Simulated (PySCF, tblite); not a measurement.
**C3H10BrNSi: geometry, infrared bands and NMR shifts**

Aim: predict the infrared bands and NMR shifts of C3H10BrNSi (`CCN(C)[SiH2]Br`).

Programs: tblite 0.8.0 and PySCF 2.14.0, with density-fitted response routines of our own. Each step states its level of theory. These are calculated values for one molecule in the gas phase, unless marked as measured. Atoms are numbered from 0 throughout.

### 1 The molecule as given

16 atoms, charge 0, multiplicity 1; geometry from: force field or distance geometry start.

Bonds of the start (Å): C0–C1 1.54, C1–N2 1.46, N2–C3 1.47, N2–Si4 1.73, Si4–Br5 2.20, C0–H6 1.09, C0–H7 1.09, C0–H8 1.09, C1–H9 1.09, C1–H10 1.10, C3–H11 1.10, C3–H12 1.11, C3–H13 1.09, Si4–H14 1.49, Si4–H15 1.48.

### 2 Geometry optimisation with GFN2-xTB

What the job is given:

```
{"job": {"kind": "relax", "xc": "GFN2-xTB", "basis": "xTB"}, "charge": 0, "multiplicity": 1}
C      1.765200    -0.619400     0.138600
C      0.772600    -0.044900    -0.894800
N     -0.532400     0.317900    -0.339700
C     -0.437100     1.523600     0.492500
Si    -1.820200    -0.813500    -0.134000
Br    -1.636400    -1.756700     1.842600
H      1.968200     0.102800     0.935600
H      1.386800    -1.535100     0.593800
H      2.712500    -0.855900    -0.348700
H      1.231400     0.824400    -1.360600
H      0.655500    -0.780600    -1.699400
H     -1.417700     1.992800     0.636100
H     -0.046400     1.279400     1.505300
H      0.214600     2.275000     0.043700
H     -3.105900    -0.068900    -0.225100
H     -1.718200    -1.831900    -1.197300
```

Started as:

```bash
$ OMP_NUM_THREADS=1 python probes_run.py task.json out
```

The driver reads the jobs from task.json and runs them one after another.

Standard output:

```text
step      E/eV     max force
  0    -553.29986    1.181
  1    -553.34556    0.798
  2    -553.37975    0.346
  3    -553.39115    0.339
  4    -553.40193    0.317
  5    -553.40911    0.254
  6    -553.41363    0.144
  7    -553.41600    0.168
  8    -553.41883    0.203
  9    -553.42182    0.175
 10    -553.42464    0.142
 11    -553.42680    0.131
 12    -553.42832    0.117
 13    -553.42952    0.097
 14    -553.43055    0.083
 15    -553.43123    0.064
 16    -553.43160    0.037
 17    -553.43180    0.039
 18    -553.43195    0.031
 19    -553.43209    0.031
 20    -553.43222    0.030
 21    -553.43235    0.035
 22    -553.43250    0.037
 23    -553.43269    0.044
 24    -553.43293    0.047
 25    -553.43319    0.038
 26    -553.43343    0.040
 27    -553.43366    0.036
 28    -553.43387    0.041
 29    -553.43406    0.035
 30    -553.43422    0.026
 31    -553.43436    0.030
 32    -553.43450    0.032
 33    -553.43462    0.029
 34    -553.43470    0.024
 35    -553.43477    0.023
 36    -553.43484    0.028
 37    -553.43494    0.027
 38    -553.43504    0.019
 39    -553.43513    0.026
 40    -553.43522    0.030
 41    -553.43531    0.026
 42    -553.43540    0.024
 43    -553.43546    0.023
 44    -553.43550    0.017
 45    -553.43555    0.018
 46    -553.43562    0.020
 47    -553.43570    0.023
 48    -553.43578    0.028
 49    -553.43587    0.029
 50    -553.43597    0.030
 51    -553.43608    0.024
 52    -553.43616    0.020
 53    -553.43621    0.018
 54    -553.43626    0.016
 55    -553.43631    0.019
 56    -553.43637    0.016
 57    -553.43642    0.017
 58    -553.43645    0.016
 59    -553.43649    0.017
 60    -553.43654    0.015
 61    -553.43658    0.017
 62    -553.43661    0.016
 63    -553.43664    0.012
 64    -553.43666    0.010
```

Step by step: (not every step is listed)

| step | energy from step 0 (eV) | largest force (eV/Å) |
| --- | --- | --- |
| 0 | 0.0000 | 1.1807 |
| 1 | -0.0457 | 0.7982 |
| 2 | -0.0799 | 0.3458 |
| 3 | -0.0913 | 0.3390 |
| 4 | -0.1021 | 0.3168 |
| 5 | -0.1093 | 0.2542 |
| 6 | -0.1138 | 0.1443 |
| 7 | -0.1161 | 0.1678 |
| 8 | -0.1190 | 0.2033 |
| 13 | -0.1297 | 0.0966 |
| 18 | -0.1321 | 0.0314 |
| 23 | -0.1328 | 0.0443 |
| 28 | -0.1340 | 0.0410 |
| 33 | -0.1348 | 0.0285 |
| 38 | -0.1352 | 0.0190 |
| 43 | -0.1356 | 0.0227 |
| 48 | -0.1359 | 0.0279 |
| 53 | -0.1363 | 0.0179 |
| 58 | -0.1366 | 0.0162 |
| 59 | -0.1366 | 0.0169 |
| 60 | -0.1367 | 0.0150 |
| 61 | -0.1367 | 0.0169 |
| 62 | -0.1368 | 0.0158 |
| 63 | -0.1368 | 0.0122 |
| 64 | -0.1368 | 0.0100 |

Close pairs (by a distance rule), those that changed most:

| bond | before (Å) | after (Å) | change (Å) |
| --- | --- | --- | --- |
| Si4–H14 | 1.489 | 1.453 | -0.036 |
| Si4–Br5 | 2.198 | 2.232 | +0.034 |
| Si4–H15 | 1.476 | 1.450 | -0.026 |
| N2–C3 | 1.468 | 1.443 | -0.025 |
| N2–Si4 | 1.727 | 1.705 | -0.021 |
| C1–N2 | 1.464 | 1.445 | -0.019 |
| C3–H12 | 1.113 | 1.095 | -0.017 |
| C0–C1 | 1.544 | 1.528 | -0.016 |

The final coordinates are the input of the step that follows.

### 3 Harmonic vibrations with GFN2-xTB

What the job is given:

```
{"job": {"kind": "ir", "xc": "GFN2-xTB", "basis": "xTB"}, "charge": 0, "multiplicity": 1}
C      1.773780    -0.626627     0.141406
C      0.791794    -0.050303    -0.877593
N     -0.481980     0.330906    -0.312030
C     -0.448354     1.528873     0.491673
Si    -1.776039    -0.769858    -0.162904
Br    -1.789041    -1.877933     1.774136
H      2.029892     0.112988     0.896327
H      1.340965    -1.491781     0.639281
H      2.687163    -0.934987    -0.360937
H      1.233147     0.833723    -1.353363
H      0.604466    -0.793161    -1.656906
H     -1.464615     1.862492     0.694563
H      0.055323     1.369820     1.451093
H      0.076421     2.319885    -0.049143
H     -3.015288    -0.011339    -0.148516
H     -1.625233    -1.793752    -1.178498
```

Standard output:

```text
mode    cm-1     km/mol
  1      30.4      3.65
  2      60.3      1.65
  3      92.8      5.06
  4     162.5      4.58
  5     194.2      3.62
  6     231.7      4.85
  7     295.0      1.52
  8     375.0     18.72
  9     410.4      0.86
 10     443.5     23.71
 11     511.8    115.85
 12     644.0      2.23
 13     691.1      3.13
 14     737.1    357.97
 15     775.4    392.47
 16     825.9      3.67
 17     973.2     21.65
 18    1060.8     60.72
 19    1077.4     20.91
 20    1088.4      1.44
 21    1108.6      2.50
 22    1210.8     59.94
 23    1241.9     50.02
 24    1331.8     37.64
 25    1343.7     41.34
 26    1408.1     10.84
 27    1428.3      0.70
 28    1479.3      3.03
 29    1488.8      4.70
 30    1493.0      2.00
 31    1501.0      5.71
 32    1506.4      4.99
 33    2343.0    254.47
 34    2370.8    228.32
 35    2914.1     68.34
 36    2922.1     34.53
 37    2962.2     27.00
 38    2969.3     59.78
 39    3015.6     29.34
 40    3034.9     39.65
 41    3038.8     40.72
 42    3043.2     18.36
```

Which atoms move in the most intense modes:

```
cm⁻¹  km/mol                         atoms
 512   115.8  H15 36 %, H14 35 %, Si4 20 %
 737   358.0            H14 51 %, H15 45 %
 775   392.5  H14 37 %, H15 32 %, Si4 18 %
1061    60.7    H11 25 %, C1 21 %, C3 14 %
1211    59.9     N2 46 %, C1 16 %, C3 14 %
2343   254.5                      H14 97 %
2371   228.3                      H15 97 %
2914    68.3                       H9 89 %
```

### 4 Nuclear shieldings: PBE0/pcSseg-1

Same as in step 3 but for these lines:

```diff
@@ -1,2 +1,2 @@
-{"job": {"kind": "ir", "xc": "GFN2-xTB", "basis": "xTB"}, "charge": 0, "multiplicity": 1}
+{"job": {"kind": "nmr", "xc": "PBE0", "basis": "pcSseg-1"}, "charge": 0, "multiplicity": 1}
 C      1.773780    -0.626627     0.141406
```

Level: GIAO PBE0/pcSseg-1 NMR shielding, non-relativistic, gas phase.

Standard output:

```text
coarse grid: 59128 points
cycle   1  E = -3037.8152189340  dE = -7.349e-01  |g| = 7.584e-01  |ddm| = 3.529e+00
cycle   2  E = -3037.8057321142  dE =  9.487e-03  |g| = 5.357e-01  |ddm| = 7.852e-01
cycle   3  E = -3037.8480782226  dE = -4.235e-02  |g| = 2.209e-01  |ddm| = 5.957e-01
cycle   4  E = -3037.8584681154  dE = -1.039e-02  |g| = 4.602e-02  |ddm| = 2.077e-01
cycle   5  E = -3037.8588691309  dE = -4.010e-04  |g| = 1.237e-02  |ddm| = 4.635e-02
cycle   6  E = -3037.8589018483  dE = -3.272e-05  |g| = 1.578e-03  |ddm| = 9.962e-03
cycle   7  E = -3037.8589021877  dE = -3.393e-07  |g| = 5.193e-04  |ddm| = 1.922e-03
final grid: 123336 points
cycle   8  E = -3037.8589336583  dE = -6.975e-08  |g| = 5.968e-04  |ddm| = 2.220e-03
cycle   9  E = -3037.8589336400  dE =  1.821e-08  |g| = 6.962e-04  |ddm| = 1.087e-03
cycle  10  E = -3037.8589337133  dE = -7.330e-08  |g| = 7.487e-05  |ddm| = 5.628e-04
cycle  11  E = -3037.8589337145  dE = -1.169e-09  |g| = 1.034e-05  |ddm| = 7.296e-05
cycle  12  E = -3037.8589337145  dE = -2.683e-11  |g| = 3.903e-06  |ddm| = 1.539e-05
converged SCF energy = -3037.8589337145

GIAO shielding tensors (ppm)
atom      isotropic    diamagn.    paramagn.     s11        s22        s33       span
  0 C      170.496     248.932     -78.436    149.062    177.543    184.884     35.822
  1 C      134.112     244.328    -110.216    110.219    123.200    168.917     58.698
  2 N      213.147     327.900    -114.753    180.961    215.924    242.557     61.597
  3 C      149.406     245.533     -96.127    124.105    138.369    185.744     61.638
  4 Si     365.447     879.699    -514.252    318.520    344.486    433.335    114.815
  5 Br    2572.048    3126.904    -554.856   2235.581   2644.792   2835.770    600.189
  6 H       29.991      30.855      -0.865     25.991     29.315     34.667      8.676
  7 H       30.517      31.033      -0.516     25.070     30.898     35.583     10.513
  8 H       30.871      29.224       1.647     26.590     27.588     38.436     11.846
  9 H       28.914      30.742      -1.828     23.488     28.414     34.841     11.354
 10 H       28.269      31.324      -3.055     23.415     27.951     33.441     10.026
 11 H       28.815      29.767      -0.952     24.342     27.277     34.827     10.485
 12 H       28.486      30.560      -2.074     24.387     26.815     34.257      9.870
 13 H       29.400      29.793      -0.393     25.118     26.576     36.506     11.388
 14 H       26.188      29.073      -2.884     20.866     25.331     32.368     11.502
 15 H       26.223      29.693      -3.470     21.534     25.286     31.848     10.314
```

Wall time 29 s (1 thread of Arm Neoverse V2, shared host); peak memory 0.96 GiB.

The references, computed at this level on geometries of the same kind, shield at (ppm): 1H TMS 31.72, 13C TMS 186.9, 29Si TMS 349.2, 15N NH3 267.7, 79Br HBr 2622. Their shielding less the atom's gives the shift. The references are single molecules in the gas phase, so shifts against H2O, NH3, PH3, H3PO4 or CFCl3 are not on the usual liquid scales and can be off by tens of ppm. Atoms listed in one row are averaged.

| atoms | environment | σ (ppm) | δ (ppm) | δ scaled to CDCl3 |
| --- | --- | --- | --- | --- |
| C1 | sp3 CH2 bonded to N | 134.1 | 52.8 | 49.6 |
| C3 | methyl carbon bonded to N | 149.4 | 37.5 | 34.7 |
| C0 | methyl carbon | 170.5 | 16.4 | 14.1 |
| H14, H15 | hydrogen on a silicon bonded to Br, N | 26.21 | 5.51 | – |
| H9, H10 | hydrogen on an sp3 CH2 bonded to N | 28.59 | 3.13 | 3.05 |
| H11, H12, H13 | hydrogen on a methyl carbon bonded to N | 28.90 | 2.82 | 2.76 |
| H6, H7, H8 | hydrogen on a methyl carbon | 30.46 | 1.26 | 1.29 |
| N2 | nitrogen bonded to 2 C, Si | 213.1 | 54.6 | – |
| Si4 | silicon bonded to Br, N, 2 H | 365.4 | -16.3 | – |
| Br5 | bromine bonded to Si | 2572 | 50 | – |

The scaled column applies a straight-line fit of computed shieldings to shifts measured in CDCl3, with any fitted terms for Cl, Br or S neighbours (root-mean-square error 0.16 ppm for H, 1.9 ppm for C).

The run also stored atomic charges by several schemes (e):

```csv
atoms,Mulliken,IAO,Hirshfeld,ESP fit
C0,-0.28,-0.43,-0.12,-0.19
C1,-0.05,-0.14,-0.02,0.17
N2,-0.77,-0.50,-0.17,-0.21
C3,-0.07,-0.30,-0.07,-0.49
Si4,0.81,0.83,0.35,0.16
Br5,-0.40,-0.32,-0.15,-0.18
```

Mayer bond orders: C0–C1 1.04, C1–N2 0.95, N2–C3 0.95, N2–Si4 1.05, Si4–Br5 0.88.

### 5 Results

| quantity | value |
| --- | --- |
| strongest single infrared mode (GFN2-xTB) | 775 cm⁻¹, 392 km/mol |
| zero-point energy (GFN2-xTB) | 79.8 kcal/mol |
| 13C shifts against TMS (PBE0/pcSseg-1) | 52.8, 37.5, 16.4 ppm |
| 1H shifts against TMS (PBE0/pcSseg-1, means over atoms taken as alike) | 5.51, 3.13, 2.82, 1.26 ppm |
| 15N shifts against NH3 (PBE0/pcSseg-1) | 54.6 ppm |
| 29Si shifts against TMS (PBE0/pcSseg-1) | -16.3 ppm |
| 79Br shifts against HBr (PBE0/pcSseg-1) | 50 ppm |

In words: Relaxing lowered the energy by 0.137 eV in 64 steps; the close pair that moved most is Si4–H14, from 1.489 to 1.453 Å. All 42 modes are real, so the xTB geometry is a minimum. The strongest single mode, at 775 cm⁻¹, is carried by H14, H15, Si4. GFN2-xTB is a fitted tight-binding method: band positions and strengths are rough. Its intensities can rank the bands wrongly. At PBE0/pcSseg-1: Shielding is most anisotropic at Br5 (span 600 ppm, paramagnetic term -555 ppm). Spin-orbit coupling is left out, which matters for shieldings and couplings at and beside the heavy atoms.
